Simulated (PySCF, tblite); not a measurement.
**C₆H₉GeNSi: geometry, infrared bands and NMR shifts**

Wanted: the infrared bands and NMR shifts of C₆H₉GeNSi (`C#C[C@@H]1C[SiH2][CH2][Ge@@H]1[C]#N`), by calculation.

Programs: tblite 0.8.0 and PySCF 2.14.0, with density-fitted response routines of our own. Each step states its level of theory. These are calculated values for one molecule in the gas phase, unless marked as measured. Atoms count from 0, in the outputs and in this text.

## Step 1: Starting geometry

18 atoms, charge 0, multiplicity 1; geometry from: force field or distance geometry start.

Bonds of the start (Å): C0–C1 1.22, C1–C2 1.47, C2–C3 1.50, C3–Si4 1.85, Si4–C5 1.89, C5–Ge6 1.97, Ge6–C7 1.87, C7–N8 1.13, Ge6–C2 1.92, C0–H9 1.06, C2–H10 1.10, C3–H11 1.12, C3–H12 1.08, Si4–H13 1.46, Si4–H14 1.44, C5–H15 1.10, C5–H16 1.09, Ge6–H17 1.57.

## Step 2: Geometry optimisation with GFN2-xTB

Job settings and geometry (Å):

```
{"job": {"kind": "relax", "xc": "GFN2-xTB", "basis": "xTB"}, "charge": 0, "multiplicity": 1}
C      2.345500     2.030900    -0.941100
C      1.679000     1.186400    -0.361500
C      0.898200     0.170900     0.356100
C      1.036400    -1.096200    -0.435800
Si    -0.537200    -2.059400    -0.304300
C     -1.753300    -0.687600    -0.752700
Ge    -0.946200     0.716600     0.371700
C     -1.286000     2.418300    -0.328000
N     -1.480900     3.448100    -0.757800
H      2.891800     2.787900    -1.445700
H      1.322100     0.051700     1.367700
H      1.901300    -1.684500    -0.031100
H      1.224600    -0.860700    -1.469900
H     -0.625700    -3.184800    -1.234100
H     -0.793100    -2.408300     1.073700
H     -2.772000    -0.925400    -0.414700
H     -1.634400    -0.446100    -1.807300
H     -1.479000     0.548600     1.838300
```

On the command line:

```sh
$ OMP_NUM_THREADS=1 python probes_run.py task.json out
```

This one command runs all jobs of the session in turn.

The log of the run:

```text
step      E/eV     max force
  0    -648.87928    2.336
  1    -648.94845    5.944
  2    -649.13256    1.592
  3    -649.17591    1.505
  4    -649.18342    2.147
  5    -649.22928    0.635
  6    -649.26136    0.459
  7    -649.27812    0.419
  8    -649.28389    0.203
  9    -649.28858    0.192
 10    -649.29469    0.333
 11    -649.29984    0.308
 12    -649.30351    0.141
 13    -649.30605    0.109
 14    -649.30869    0.206
 15    -649.31209    0.224
 16    -649.31573    0.195
 17    -649.31864    0.131
 18    -649.32087    0.179
 19    -649.32278    0.197
 20    -649.32438    0.138
 21    -649.32563    0.071
 22    -649.32649    0.064
 23    -649.32715    0.080
 24    -649.32785    0.096
 25    -649.32871    0.084
 26    -649.32961    0.080
 27    -649.33042    0.072
 28    -649.33111    0.079
 29    -649.33176    0.066
 30    -649.33251    0.065
 31    -649.33344    0.099
 32    -649.33448    0.125
 33    -649.33539    0.101
 34    -649.33604    0.059
 35    -649.33657    0.056
 36    -649.33721    0.106
 37    -649.33818    0.157
 38    -649.33940    0.155
 39    -649.34055    0.085
 40    -649.34147    0.063
 41    -649.34235    0.089
 42    -649.34340    0.130
 43    -649.34455    0.113
 44    -649.34558    0.064
 45    -649.34640    0.070
 46    -649.34717    0.100
 47    -649.34797    0.112
 48    -649.34870    0.076
 49    -649.34925    0.058
 50    -649.34966    0.051
 51    -649.35007    0.050
 52    -649.35056    0.055
 53    -649.35121    0.076
 54    -649.35202    0.085
 55    -649.35296    0.091
 56    -649.35391    0.084
 57    -649.35472    0.084
 58    -649.35544    0.072
 59    -649.35647    0.083
 60    -649.35763    0.116
 61    -649.35880    0.104
 62    -649.35975    0.135
 63    -649.36073    0.089
 64    -649.36195    0.164
 65    -649.36394    0.142
 66    -649.36594    0.108
 67    -649.36811    0.112
 68    -649.37011    0.113
 69    -649.37168    0.153
 70    -649.37227    0.321
 71    -649.37192    0.508
 72    -649.37400    0.060
 73    -649.37463    0.064
 74    -649.37559    0.214
 75    -649.37669    0.225
 76    -649.37827    0.134
 77    -649.37892    0.099
 78    -649.37976    0.072
 79    -649.38073    0.083
 80    -649.38214    0.122
 81    -649.38411    0.154
 82    -649.38574    0.145
 83    -649.38800    0.265
 84    -649.38951    0.093
 85    -649.39161    0.127
 86    -649.39293    0.125
 87    -649.39475    0.154
 88    -649.39579    0.091
 89    -649.39645    0.118
 90    -649.39685    0.062
 91    -649.39734    0.066
 92    -649.39790    0.098
 93    -649.39864    0.137
 94    -649.39934    0.088
 95    -649.39991    0.057
 96    -649.40038    0.056
 97    -649.40084    0.072
 98    -649.40129    0.067
 99    -649.40164    0.055
100    -649.40188    0.049
101    -649.40206    0.037
102    -649.40221    0.026
103    -649.40238    0.025
104    -649.40246    0.021
105    -649.40252    0.035
106    -649.40253    0.028
107    -649.40255    0.016
108    -649.40258    0.017
109    -649.40261    0.021
110    -649.40263    0.013
111    -649.40264    0.010
112    -649.40265    0.016
113    -649.40268    0.021
114    -649.40273    0.026
115    -649.40280    0.022
116    -649.40285    0.015
117    -649.40288    0.012
118    -649.40290    0.014
119    -649.40292    0.020
120    -649.40297    0.022
121    -649.40301    0.016
122    -649.40305    0.013
123    -649.40307    0.010
```

Relaxation path: (not every step is listed)

| step | energy from step 0 (eV) | largest force (eV/Å) |
| --- | --- | --- |
| 0 | 0.0000 | 2.3356 |
| 1 | -0.0692 | 5.9442 |
| 2 | -0.2533 | 1.5919 |
| 3 | -0.2966 | 1.5055 |
| 4 | -0.3041 | 2.1467 |
| 5 | -0.3500 | 0.6353 |
| 6 | -0.3821 | 0.4594 |
| 7 | -0.3988 | 0.4188 |
| 8 | -0.4046 | 0.2026 |
| 19 | -0.4435 | 0.1968 |
| 30 | -0.4532 | 0.0654 |
| 41 | -0.4631 | 0.0887 |
| 52 | -0.4713 | 0.0554 |
| 63 | -0.4814 | 0.0886 |
| 74 | -0.4963 | 0.2142 |
| 85 | -0.5123 | 0.1269 |
| 96 | -0.5211 | 0.0555 |
| 107 | -0.5233 | 0.0158 |
| 118 | -0.5236 | 0.0141 |
| 119 | -0.5236 | 0.0204 |
| 120 | -0.5237 | 0.0218 |
| 121 | -0.5237 | 0.0158 |
| 122 | -0.5238 | 0.0127 |
| 123 | -0.5238 | 0.0102 |

Close pairs (by a distance rule), those that changed most:

| bond | before (Å) | after (Å) | change (Å) |
| --- | --- | --- | --- |
| C2–Ge6 | 1.923 | 2.014 | +0.090 |
| C3–Si4 | 1.850 | 1.908 | +0.058 |
| Ge6–C7 | 1.871 | 1.924 | +0.053 |
| Ge6–H17 | 1.569 | 1.520 | -0.050 |
| C2–C3 | 1.501 | 1.536 | +0.036 |
| C3–H11 | 1.122 | 1.091 | -0.030 |
| C1–C2 | 1.468 | 1.441 | -0.028 |
| Si4–C5 | 1.887 | 1.913 | +0.026 |

The end geometry stands in the next job.

## Step 3: Harmonic vibrations with GFN2-xTB

Job settings and geometry (Å):

```
{"job": {"kind": "ir", "xc": "GFN2-xTB", "basis": "xTB"}, "charge": 0, "multiplicity": 1}
C      2.691731     2.071846    -0.233007
C      1.890866     1.221968     0.034209
C      0.920342     0.191965     0.304419
C      0.971541    -0.934357    -0.739270
Si    -0.535967    -2.082893    -0.519284
C     -1.933592    -0.842820    -0.109521
Ge    -0.983504     0.847306     0.324790
C     -1.266768     2.130068    -1.081195
N     -1.443136     2.868865    -1.938182
H      3.397736     2.815774    -0.452328
H      1.124982    -0.226460     1.298123
H      1.921202    -1.466852    -0.665474
H      0.943067    -0.486619    -1.736756
H     -0.821431    -2.832726    -1.742575
H     -0.322487    -2.973646     0.629719
H     -2.542934    -1.180660     0.724539
H     -2.600204    -0.695908    -0.956178
H     -1.420204     1.581465     1.581555
```

The log of the run:

```text
mode    cm-1     km/mol
  1      25.1      2.18
  2      57.5      2.95
  3      99.0      2.23
  4     110.8      2.36
  5     113.7      1.45
  6     205.4      1.30
  7     236.6      4.72
  8     292.0      3.44
  9     314.6      2.02
 10     327.2      4.44
 11     353.1      1.69
 12     429.7      3.93
 13     453.0      2.59
 14     460.3     48.18
 15     511.8     14.56
 16     535.1     17.27
 17     555.8     36.37
 18     574.6     67.51
 19     642.0     98.57
 20     643.3     41.09
 21     653.5     13.97
 22     680.4    174.65
 23     694.8    186.22
 24     715.0     28.94
 25     752.5    196.49
 26     777.8    150.25
 27     802.9    144.83
 28     959.9      0.15
 29     985.1     23.58
 30    1043.6     19.95
 31    1064.9      4.40
 32    1065.8     56.43
 33    1171.7     10.89
 34    1210.4      4.70
 35    1280.6      0.72
 36    1432.9      3.29
 37    1478.5      3.65
 38    1862.5    463.39
 39    2215.4    316.32
 40    2268.8    354.87
 41    2276.1     21.67
 42    2330.3     53.62
 43    2876.7     42.81
 44    2951.2     37.61
 45    2979.3     33.98
 46    2994.5     24.05
 47    3003.7     15.25
 48    3396.7      5.14
```

Which atoms move in the most intense modes:

| cm⁻¹ | km/mol | atoms |
| --- | --- | --- |
| 680 | 174.7 | H17 27 %, H13 13 %, H9 11 % |
| 695 | 186.2 | H14 29 %, C5 23 %, H17 10 %, H13 10 % |
| 752 | 196.5 | H14 50 %, H13 39 % |
| 778 | 150.2 | C3 32 %, Si4 26 %, H12 15 % |
| 803 | 144.8 | H11 27 %, C3 22 %, H12 15 %, Si4 11 % |
| 1862 | 463.4 | H17 99 % |
| 2215 | 316.3 | H14 97 % |
| 2269 | 354.9 | H13 97 % |

## Step 4: Shielding tensors: PBE0/pcSseg-1

Settings changed since step 3:

```diff
@@ -1,2 +1,2 @@
-{"job": {"kind": "ir", "xc": "GFN2-xTB", "basis": "xTB"}, "charge": 0, "multiplicity": 1}
+{"job": {"kind": "nmr", "xc": "PBE0", "basis": "pcSseg-1"}, "charge": 0, "multiplicity": 1}
 C      2.691731     2.071846    -0.233007
```

With the program's defaults for keys left out, this is: GIAO PBE0/pcSseg-1 NMR shielding, non-relativistic, gas phase.

The log of the run:

```text
coarse grid: 72280 points
cycle   1  E = -2654.1008392555  dE =  3.673e-01  |g| = 1.044e+00  |ddm| = 4.288e+00
cycle   2  E = -2653.9311262766  dE =  1.697e-01  |g| = 1.347e+00  |ddm| = 1.613e+00
cycle   3  E = -2654.1945832694  dE = -2.635e-01  |g| = 4.318e-01  |ddm| = 1.079e+00
cycle   4  E = -2654.2336811172  dE = -3.910e-02  |g| = 9.229e-02  |ddm| = 2.782e-01
cycle   5  E = -2654.2351372807  dE = -1.456e-03  |g| = 1.988e-02  |ddm| = 7.168e-02
cycle   6  E = -2654.2352158601  dE = -7.858e-05  |g| = 9.423e-03  |ddm| = 2.401e-02
cycle   7  E = -2654.2352354024  dE = -1.954e-05  |g| = 3.489e-03  |ddm| = 9.447e-03
cycle   8  E = -2654.2352383622  dE = -2.960e-06  |g| = 7.035e-04  |ddm| = 3.458e-03
final grid: 151552 points
cycle   9  E = -2654.2352313645  dE =  2.982e-08  |g| = 9.917e-04  |ddm| = 3.710e-03
cycle  10  E = -2654.2352309032  dE =  4.613e-07  |g| = 1.695e-03  |ddm| = 2.455e-03
cycle  11  E = -2654.2352315846  dE = -6.814e-07  |g| = 3.081e-04  |ddm| = 1.461e-03
cycle  12  E = -2654.2352316087  dE = -2.412e-08  |g| = 2.966e-05  |ddm| = 2.811e-04
cycle  13  E = -2654.2352316089  dE = -1.701e-10  |g| = 1.618e-05  |ddm| = 3.695e-05
converged SCF energy = -2654.2352316089

GIAO shielding tensors (ppm)
atom      isotropic    diamagn.    paramagn.     s11        s22        s33       span
  0 C      109.966     258.703    -148.737     40.515     44.272    245.110    204.594
  1 C       98.669     254.649    -155.980     -4.300      1.485    298.824    303.124
  2 C      165.470     251.185     -85.715    151.008    165.909    179.494     28.485
  3 C      166.742     250.944     -84.202    145.580    167.573    187.074     41.494
  4 Si     377.876     879.011    -501.136    312.377    396.381    424.869    112.492
  5 C      195.305     255.651     -60.346    182.542    195.482    207.890     25.348
  6 Ge    1406.721    2755.270   -1348.549   1264.072   1407.050   1549.042    284.970
  7 C       64.240     263.871    -199.632    -51.953    -47.003    291.674    343.627
  8 N      -97.171     338.221    -435.392   -300.486   -291.620    300.595    601.081
  9 H       29.971      34.605      -4.634     24.565     24.886     40.462     15.897
 10 H       29.566      30.166      -0.600     24.926     27.843     35.929     11.003
 11 H       30.012      29.372       0.640     24.689     27.811     37.536     12.848
 12 H       30.363      31.235      -0.873     26.679     28.602     35.808      9.129
 13 H       27.077      27.870      -0.793     23.160     24.495     33.577     10.417
 14 H       27.501      28.159      -0.658     23.415     25.012     34.076     10.661
 15 H       31.381      29.309       2.071     25.252     27.527     41.364     16.112
 16 H       31.174      29.404       1.770     25.090     28.097     40.335     15.245
 17 H       26.465      27.682      -1.216     20.174     20.668     38.554     18.380
```

Wall time 90 s (1 thread of Arm Neoverse V1, shared host); peak memory 1.1 GiB.

The references, computed at this level on geometries of the same kind, shield at (ppm): 1H TMS 31.72, 13C TMS 186.9, 29Si TMS 349.2, 15N NH3 267.7, 73Ge GeMe4 1331. Their shielding less the atom's gives the shift. The references are single molecules in the gas phase, so shifts against H2O, NH3, PH3, H3PO4 or CFCl3 are not on the usual liquid scales and can be off by tens of ppm.

| atoms | environment | σ (ppm) | δ (ppm) |
| --- | --- | --- | --- |
| C7 | nitrile carbon | 64.2 | 122.7 |
| C1 | alkyne carbon | 98.7 | 88.3 |
| C0 | terminal alkyne carbon | 110.0 | 77.0 |
| C2 | propargylic sp3 CH bonded to Ge | 165.5 | 21.5 |
| C3 | sp3 CH2 bonded to Si | 166.7 | 20.2 |
| C5 | sp3 CH2 bonded to Ge and Si | 195.3 | -8.4 |
| H17 | hydrogen on a germanium bonded to 3 C, in a 5-membered ring | 26.47 | 5.25 |
| H13 | hydrogen on a silicon bonded to 2 C, in a 5-membered ring | 27.08 | 4.64 |
| H14 | hydrogen on a silicon bonded to 2 C, in a 5-membered ring | 27.50 | 4.22 |
| H10 | hydrogen on a propargylic sp3 CH bonded to Ge | 29.57 | 2.15 |
| H9 | hydrogen on a terminal alkyne carbon | 29.97 | 1.75 |
| H11 | hydrogen on an sp3 CH2 bonded to Si | 30.01 | 1.70 |
| H12 | hydrogen on an sp3 CH2 bonded to Si | 30.36 | 1.35 |
| H16 | hydrogen on an sp3 CH2 bonded to Ge and Si | 31.17 | 0.54 |
| H15 | hydrogen on an sp3 CH2 bonded to Ge and Si | 31.38 | 0.34 |
| Si4 | silicon bonded to 2 C, 2 H, in a 5-membered ring | 377.9 | -28.7 |
| Ge6 | germanium bonded to 3 C, H, in a 5-membered ring | 1407 | -76 |
| N8 | nitrile nitrogen | -97.2 | 364.9 |

The run also stored atomic charges by several schemes (e):

| atoms | Mulliken | IAO | Hirshfeld | ESP fit |
| --- | --- | --- | --- | --- |
| C0 | -0.39 | -0.25 | -0.12 | -0.30 |
| C1 | 0.37 | -0.03 | -0.05 | -0.33 |
| C2 | -0.58 | -0.33 | -0.08 | 0.48 |
| C3 | -0.45 | -0.53 | -0.16 | -0.45 |
| Si4 | 0.69 | 0.75 | 0.35 | 0.42 |
| C5 | -0.79 | -0.79 | -0.24 | -0.42 |
| Ge6 | 0.74 | 0.78 | 0.43 | 0.15 |
| C7 | -0.19 | -0.13 | -0.04 | 0.28 |
| N8 | -0.23 | -0.20 | -0.21 | -0.43 |

Mayer bond orders: C0–C1 2.46, C1–C2 1.03, C2–C3 0.99, C3–Si4 0.90, Si4–C5 0.86, C5–Ge6 1.00, Ge6–C7 0.77, C7–N8 2.96, Ge6–C2 0.88.

Ring of atoms C2, C3, Si4, C5, Ge6: NICS(0) -4.9, NICS(1) -3.7, NICS(1)zz -0.6 ppm (means of both faces).

## Step 5: Results

| quantity | value |
| --- | --- |
| strongest single infrared mode (GFN2-xTB) | 1862 cm⁻¹, 463 km/mol |
| zero-point energy (GFN2-xTB) | 75.6 kcal/mol |
| 13C shifts against TMS (PBE0/pcSseg-1) | 122.7, 88.3, 77.0, 21.5, 20.2, -8.4 ppm |
| 1H shifts against TMS (PBE0/pcSseg-1) | 5.25, 4.64, 4.22, 2.15, 1.75, 1.70, 1.35, 0.54, 0.34 ppm |
| 29Si shifts against TMS (PBE0/pcSseg-1) | -28.7 ppm |
| 73Ge shifts against GeMe4 (PBE0/pcSseg-1) | -76 ppm |
| 15N shifts against NH3 (PBE0/pcSseg-1) | 364.9 ppm |

**Reading.** Over 123 steps the energy fell by 0.524 eV; of the close pairs, C2–Ge6 changed most, 1.923 to 2.014 Å. All 48 modes are real, so the xTB geometry is a minimum. The strongest single mode, at 1862 cm⁻¹, moves mainly H17. GFN2-xTB is a fitted tight-binding method: band positions and strengths are rough. Its intensities can rank the bands wrongly. C7 (nitrile carbon) lies farthest downfield among carbon, at 122.7 ppm; typical of a nitrile. At PBE0/pcSseg-1: Shielding is most anisotropic at N8 (span 601 ppm, paramagnetic term -435 ppm). Spin-orbit coupling is left out, which matters for shieldings and couplings at and beside the heavy atoms.
